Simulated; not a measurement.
# Si, 64 atoms: a single-point run on a GPU

Wanted: the ground state of Si in a cell of 64 atoms at the typed geometry; the run's time is noted too.

Program: an electronic-structure code early development. Level of theory: run time, single point, PBE, PAW. These are calculated values, not measurements.

### Step 1. The system as given

It holds 64 Si; a = 10.862 Å, b = 10.862 Å, c = 10.862 Å, α = 90.00°, β = 90.00°, γ = 90.00°; 20.02 Å³ an atom; space group P1.

The atoms stand a little off the sites of a more symmetric structure (Fd-3m at a tolerance of 0.3 Å), so results at this geometry aren't those of that ideal crystal.

### Step 2. Running it

Input file input.yaml:

```yaml
crystal:
  lattice:
    - [10.8620, 0.0, 0.0]
    - [0.0, 10.8620, 0.0]
    - [0.0, 0.0, 10.8620]
  atoms:
    - { symbol: Si, position: [0.00920641, 0.00552384, 0.00276192] }
    - { symbol: Si, position: [0.12500000, 0.12500000, 0.12500000] }
    - { symbol: Si, position: [0.00000000, 0.25000000, 0.25000000] }
    - { symbol: Si, position: [0.12500000, 0.37500000, 0.37500000] }
    - { symbol: Si, position: [0.25000000, 0.00000000, 0.25000000] }
    - { symbol: Si, position: [0.37500000, 0.12500000, 0.37500000] }
    - { symbol: Si, position: [0.25000000, 0.25000000, 0.00000000] }
    - { symbol: Si, position: [0.37500000, 0.37500000, 0.12500000] }
    - { symbol: Si, position: [0.00000000, 0.00000000, 0.50000000] }
    - { symbol: Si, position: [0.12500000, 0.12500000, 0.62500000] }
    - { symbol: Si, position: [0.00000000, 0.25000000, 0.75000000] }
    - { symbol: Si, position: [0.12500000, 0.37500000, 0.87500000] }
    - { symbol: Si, position: [0.25000000, 0.00000000, 0.75000000] }
    - { symbol: Si, position: [0.37500000, 0.12500000, 0.87500000] }
    - { symbol: Si, position: [0.25000000, 0.25000000, 0.50000000] }
    - { symbol: Si, position: [0.37500000, 0.37500000, 0.62500000] }
    - { symbol: Si, position: [0.00000000, 0.50000000, 0.00000000] }
    - { symbol: Si, position: [0.12500000, 0.62500000, 0.12500000] }
    - { symbol: Si, position: [0.00000000, 0.75000000, 0.25000000] }
    - { symbol: Si, position: [0.12500000, 0.87500000, 0.37500000] }
    - { symbol: Si, position: [0.25000000, 0.50000000, 0.25000000] }
    - { symbol: Si, position: [0.37500000, 0.62500000, 0.37500000] }
    - { symbol: Si, position: [0.25000000, 0.75000000, 0.00000000] }
    - { symbol: Si, position: [0.37500000, 0.87500000, 0.12500000] }
    - { symbol: Si, position: [0.00000000, 0.50000000, 0.50000000] }
    - { symbol: Si, position: [0.12500000, 0.62500000, 0.62500000] }
    - { symbol: Si, position: [0.00000000, 0.75000000, 0.75000000] }
    - { symbol: Si, position: [0.12500000, 0.87500000, 0.87500000] }
    - { symbol: Si, position: [0.25000000, 0.50000000, 0.75000000] }
    - { symbol: Si, position: [0.37500000, 0.62500000, 0.87500000] }
    - { symbol: Si, position: [0.25000000, 0.75000000, 0.50000000] }
    - { symbol: Si, position: [0.37500000, 0.87500000, 0.62500000] }
    - { symbol: Si, position: [0.50000000, 0.00000000, 0.00000000] }
    - { symbol: Si, position: [0.62500000, 0.12500000, 0.12500000] }
    - { symbol: Si, position: [0.50000000, 0.25000000, 0.25000000] }
    - { symbol: Si, position: [0.62500000, 0.37500000, 0.37500000] }
    - { symbol: Si, position: [0.75000000, 0.00000000, 0.25000000] }
    - { symbol: Si, position: [0.87500000, 0.12500000, 0.37500000] }
    - { symbol: Si, position: [0.75000000, 0.25000000, 0.00000000] }
    - { symbol: Si, position: [0.87500000, 0.37500000, 0.12500000] }
    - { symbol: Si, position: [0.50000000, 0.00000000, 0.50000000] }
    - { symbol: Si, position: [0.62500000, 0.12500000, 0.62500000] }
    - { symbol: Si, position: [0.50000000, 0.25000000, 0.75000000] }
    - { symbol: Si, position: [0.62500000, 0.37500000, 0.87500000] }
    - { symbol: Si, position: [0.75000000, 0.00000000, 0.75000000] }
    - { symbol: Si, position: [0.87500000, 0.12500000, 0.87500000] }
    - { symbol: Si, position: [0.75000000, 0.25000000, 0.50000000] }
    - { symbol: Si, position: [0.87500000, 0.37500000, 0.62500000] }
    - { symbol: Si, position: [0.50000000, 0.50000000, 0.00000000] }
    - { symbol: Si, position: [0.62500000, 0.62500000, 0.12500000] }
    - { symbol: Si, position: [0.50000000, 0.75000000, 0.25000000] }
    - { symbol: Si, position: [0.62500000, 0.87500000, 0.37500000] }
    - { symbol: Si, position: [0.75000000, 0.50000000, 0.25000000] }
    - { symbol: Si, position: [0.87500000, 0.62500000, 0.37500000] }
    - { symbol: Si, position: [0.75000000, 0.75000000, 0.00000000] }
    - { symbol: Si, position: [0.87500000, 0.87500000, 0.12500000] }
    - { symbol: Si, position: [0.50000000, 0.50000000, 0.50000000] }
    - { symbol: Si, position: [0.62500000, 0.62500000, 0.62500000] }
    - { symbol: Si, position: [0.50000000, 0.75000000, 0.75000000] }
    - { symbol: Si, position: [0.62500000, 0.87500000, 0.87500000] }
    - { symbol: Si, position: [0.75000000, 0.50000000, 0.75000000] }
    - { symbol: Si, position: [0.87500000, 0.62500000, 0.87500000] }
    - { symbol: Si, position: [0.75000000, 0.75000000, 0.50000000] }
    - { symbol: Si, position: [0.87500000, 0.87500000, 0.62500000] }
basis:
  ecutwfc: 460 eV
kpoints:
  mp_grid: {grid: [1, 1, 1]}
hamiltonian:
  xc: pbe
  pseudopotentials: {kind: paw, source: dft}
scf:
  convergence: {dr2_threshold: 1.0e-11 eV}
  occupations: {method: fixed}
output:
  forces: true
  stress: true
```

On the command line:

```bash
> dft run input --backend cuda --devices 1 --threads 11 --events-out ev
```

The file ev holds the program's event stream: a line an event, wall_s in seconds from launch. Shown abridged and rounded, without the events on hardware, phases and memory, routine notices, empty fields, tables of k points and occupations, and bookkeeping fields. Long arrays show their count and first entries.

ev:

```text
{"event":"step_started","wall_s":0.006,"data":{"kind":"scf"}}
{"event":"scf_started","wall_s":0.233,"data":{"index":0,"role":"production"}}
{"event":"setup","wall_s":0.275,"data":{"n_atoms":64,"n_el":256.0,"n_k":1,"n_k_mesh":1,"folded_by_time_reversal":false,"n_antiunitary_ops":0,"initial_density":"atomic_superposition","n_pw_gamma":28545,"n_alloc":1,"k_batch":1,"species":[{"symbol":"Si","nonlocal_form":{"tabulated_projectors":{"radial_projectors":[{"l":0,"count":2},{"l":1,"count":3},{"l":2,"count":1}]}}}],"paw_one_centre_angular_grids":[{"symbol":"Si","lebedev_points":590}],"projector_cells":{"n_cells":1,"n_pools":1,"resident_cells":1,"residency":"resident"},"max_iter":100,"dr2_threshold_ev":1e-11,"energy_gate_ev":0.0001,"density_gate_e_per_ang3":0.0001,"memory":{"phase":"scf loop","residency_gib":1.664198,"carriers":[{"label":"plane-wave basis","size_gib":0.02673,"class":"derived"},{"label":"ion tables","size_gib":0.179758,"class":"derived"},{"label":"hartree kernel","size_gib":0.003 [...]
{"event":"scf_iter","wall_s":0.924,"data":{"iter":1,"output_side_evaluated":false,"harris_foulkes_ev":-40685.901418,"e_count_term_ev":0.0,"delta":0.04831,"dr2_ev":27.929321,"dr2_onsite_ev":5.476068,"dr2_onsite_gated":true,"dr2_pauli_tau_gated":false,"ethr_ev":0.01106,"mixer_reset":false,"diag":{"n_sweeps_mean":5.0,"n_hpsi":1206,"n_hpsi_hi":1206,"max_res_ev":0.540673,"ethr_eff_ev":0.01106,"notcnv":0,"deferred":0,"dependent":0,"truncated":0,"double_width_solves":0,"n_k_pools":1,"n_density_pools":1,"spin_down_copied":false},"msr1":{"sigma":0.5,"beta_p":1.0},"discarded_pass":{"ethr_ev":0.1,"density_residual_energy_ev":28.314345}}}
{"event":"scf_iter","wall_s":1.073,"data":{"iter":2,"output_side_evaluated":false,"harris_foulkes_ev":-40681.656895,"e_count_term_ev":0.0,"abs_delta_harris_foulkes_plus_count_term_ev":4.244523,"delta":0.02822,"dr2_ev":10.12326,"dr2_onsite_ev":1.087625,"dr2_onsite_gated":true,"dr2_pauli_tau_gated":false,"band_drift_ev":0.224855,"ethr_ev":0.01091,"mixer_reset":false,"diag":{"n_sweeps_mean":2.0,"n_hpsi":423,"n_hpsi_hi":423,"max_res_ev":0.381922,"ethr_eff_ev":0.01091,"notcnv":0,"deferred":0,"dependent":0,"truncated":0,"double_width_solves":0,"n_k_pools":1,"n_density_pools":1,"spin_down_copied":false},"realised_step":{"norm":44559.111611,"residual_ratio":0.579311},"msr1":{"solve":{"alpha":1.136774,"effective_rank":1.0,"pred_reduction":0.278385,"tr_active":false,"ritz":{"n_memories":1,"values":[{"re":1.122159,"im":0.0,"residual":0.128064,"roundoff_amplif [...]
{"event":"scf_iter","wall_s":1.577,"data":{"iter":3,"output_side_evaluated":false,"harris_foulkes_ev":-40679.486462,"e_count_term_ev":0.0,"abs_delta_harris_foulkes_plus_count_term_ev":2.170433,"delta":0.002549,"dr2_ev":0.08871,"dr2_onsite_ev":0.003945,"dr2_onsite_gated":true,"dr2_pauli_tau_gated":false,"band_drift_ev":0.348368,"ethr_ev":3.671e-05,"mixer_reset":false,"diag":{"n_sweeps_mean":7.0,"n_hpsi":1121,"n_hpsi_hi":1121,"max_res_ev":0.847813,"ethr_eff_ev":3.671e-05,"notcnv":0,"deferred":18,"dependent":0,"truncated":0,"double_width_solves":0,"n_k_pools":1,"n_density_pools":1,"spin_down_copied":false},"realised_step":{"norm":56683.928616,"residual_ratio":0.09091},"period2_ratio":1.944873,"msr1":{"solve":{"alpha":1.154565,"effective_rank":0.997141,"pred_reduction":0.894744,"tr_active":false,"ritz":{"n_memories":2,"values":[{"re":1.121416,"im":0.0, [...]
[... 6 lines left out ...]
{"event":"scf_iter","wall_s":3.601,"data":{"iter":10,"output_side_evaluated":false,"harris_foulkes_ev":-40679.612489,"e_count_term_ev":0.0,"abs_delta_harris_foulkes_plus_count_term_ev":3.056e-09,"delta":1.04e-07,"dr2_ev":1.827e-10,"dr2_onsite_ev":1.242e-09,"dr2_onsite_gated":true,"dr2_pauli_tau_gated":false,"band_drift_ev":7.521e-06,"ethr_ev":2.332e-12,"mixer_reset":false,"diag":{"n_sweeps_mean":5.0,"n_hpsi":652,"n_hpsi_hi":652,"max_res_ev":5.69e-06,"ethr_eff_ev":2.332e-12,"notcnv":0,"deferred":0,"dependent":0,"truncated":0,"double_width_solves":0,"n_k_pools":1,"n_density_pools":1,"spin_down_copied":false},"realised_step":{"norm":1.755644,"residual_ratio":0.264078},"period2_ratio":1.253868,"msr1":{"solve":{"alpha":1.100749,"effective_rank":0.999667,"pred_reduction":0.366612,"tr_active":false,"ritz":{"n_memories":7,"values":[{"re":0.882082,"im":0.0, [...]
{"event":"scf_iter","wall_s":3.773,"data":{"iter":11,"output_side_evaluated":false,"harris_foulkes_ev":-40679.612489,"e_count_term_ev":0.0,"abs_delta_harris_foulkes_plus_count_term_ev":1.746e-10,"delta":2.883e-08,"dr2_ev":1.866e-11,"dr2_onsite_ev":2.411e-11,"dr2_onsite_gated":true,"dr2_pauli_tau_gated":false,"band_drift_ev":1.906e-06,"ethr_ev":1e-12,"mixer_reset":false,"diag":{"n_sweeps_mean":3.0,"n_hpsi":425,"n_hpsi_hi":425,"max_res_ev":3.468e-06,"ethr_eff_ev":1.044e-12,"notcnv":0,"deferred":0,"dependent":0,"truncated":0,"double_width_solves":0,"n_k_pools":1,"n_density_pools":1,"spin_down_copied":false},"realised_step":{"norm":0.603832,"residual_ratio":0.173291},"period2_ratio":1.166264,"msr1":{"solve":{"alpha":1.105922,"effective_rank":0.999926,"pred_reduction":0.586341,"tr_active":false,"ritz":{"n_memories":7,"values":[{"re":0.900942,"im":-0.013 [...]
{"event":"scf_iter","wall_s":4.539,"data":{"iter":12,"free_energy_ev":-40679.612489,"output_side_evaluated":true,"harris_foulkes_ev":-40679.612489,"e_count_term_ev":0.0,"abs_delta_harris_foulkes_plus_count_term_ev":1.455e-11,"delta":7.515e-09,"dr2_ev":1.417e-12,"dr2_onsite_ev":1.447e-12,"dr2_onsite_gated":true,"dr2_pauli_tau_gated":false,"band_drift_ev":3.508e-07,"ethr_ev":1e-12,"mixer_reset":false,"diag":{"n_sweeps_mean":2.0,"n_hpsi":423,"n_hpsi_hi":423,"max_res_ev":2.422e-06,"ethr_eff_ev":1.039e-12,"notcnv":0,"deferred":0,"dependent":0,"truncated":0,"double_width_solves":0,"n_k_pools":1,"n_density_pools":1,"spin_down_copied":false}}}
{"event":"scf_done","wall_s":4.540,"data":{"n_iterations":12,"n_hpsi":8764,"n_hpsi_bands":0,"free_energy_ev":-40679.612489,"lagrangian_ev":-40679.612489,"components":{"e_band":318.436048,"e_kinetic":2723.26772,"e_local":-1966.301936,"e_nonlocal":1736.079085,"e_hartree":488.95337,"e_xc":-3766.592757,"e_vxc":-2830.007198,"e_exx":0.0,"e_hubbard":0.0,"e_vhub":0.0,"e_paw":-32582.762701,"e_vpaw":-322.508363,"e_augmentation_tail":-1.266e-06,"e_vtau":0.0,"e_constraint_dc":0.0,"e_ewald":-7312.255269,"e_disp":0.0,"e_smearing":0.0,"e_veff_alias":1.455e-11,"e_penalty":0.0},"n_electrons":256.0,"fermi_energy_ev":6.308689,"magnetization_mub":0.0,"absolute_magnetization_mub":0.0,"n_hpsi_outside_levels":42,"missing_band_search":"none_missing","greatest_one_centre_occupation":{"electrons":0.505475,"limit":2.0,"site":1,"element":"Si","l":0},"post_processed":false,"st [...]
{"event":"nscf","wall_s":4.558,"data":{"n_k":1,"n_bands":192,"n_guard_bands":0,"n_alloc":1,"k_batch":1}}
{"event":"finished","wall_s":5.272,"data":{"n_pw":28545,"n_kpoints":1,"n_symmetry_ops":1,"n_electrons":256.0,"fermi_energy_ev":6.308689,"magnetization_mub":0.0,"absolute_magnetization_mub":0.0,"n_hpsi_outside_levels":42,"missing_band_search":"none_missing","greatest_one_centre_occupation":{"electrons":0.505475,"limit":2.0,"site":1,"element":"Si","l":0},"n_iterations":12,"n_hpsi":10098,"n_hpsi_bands":1334,"eigensolver":"davidson","preconditioner":"Resta","mixing_algorithm":"MSR1","scf_correction_max_component_ev_ang":1.407e-06,"stress_scf_correction":{"not_covered":{"one_centre":true,"spin_polarization_response":false,"moment_direction_response":false,"hubbard_occupation_response":false}},"stress_pulay_correction":{"not_covered":{"density":false,"exchange":false}},"dielectric_reading":{"verdict":"not_negative","readings":[{"re":0.898013,"abs_im":0.0 [...]
{"event":"device_alloc_peak","wall_s":5.294,"data":{"alloc_peak_gib":[2.417]}}
{"event":"step_finished","wall_s":5.294,"data":{"kind":"scf"}}
```

Wall time 6.2 s (1 × NVIDIA GB300 Max-Q with 11 threads of Arm Neoverse V2 (Grace), shared host); peak host memory 1.6 GiB. Peak allocation on the GPU: 2.4 GiB.

### Step 3. What the events give

Residual in the first SCF:

(pass, log10 dr2): (1, 1.4), (2, 1.0), (3, -1.1), (4, -1.9), (5, -3.2), (6, -4.9), (7, -5.7), (8, -6.8), (9, -8.2), (10, -9.7), (11, -10.7), (12, -11.8)

Time by stage:

```
       stage  seconds  share (%)
    start-up     0.23          4
   first SCF      4.3         81
all after it     0.75         14
```

### Step 4. What came out

```
                      quantity                                                                                   value
time per pass of the first SCF                                                                                  0.36 s
                   free energy                                                      -40679.6125 eV (-635.6189 eV/atom)
          electrons solved for                                                                                     256
             SCF passes in all                                                                                      12
             gap on the k mesh                                                                                 0.65 eV
                 largest force                                                                              1.815 eV/Å
                      pressure                                                                                2.89 GPa
                     wall time  6.2 s (1 × NVIDIA GB300 Max-Q with 11 threads of Arm Neoverse V2 (Grace), shared host)
```

In words: Of the time up to the last event, 81 % went to the first SCF. Force components up to 1.43 eV/Å show that the atoms are not at rest in this geometry. The k sampling stands for a supercell only 11 Å thick at its thinnest, so the values belong to these settings.
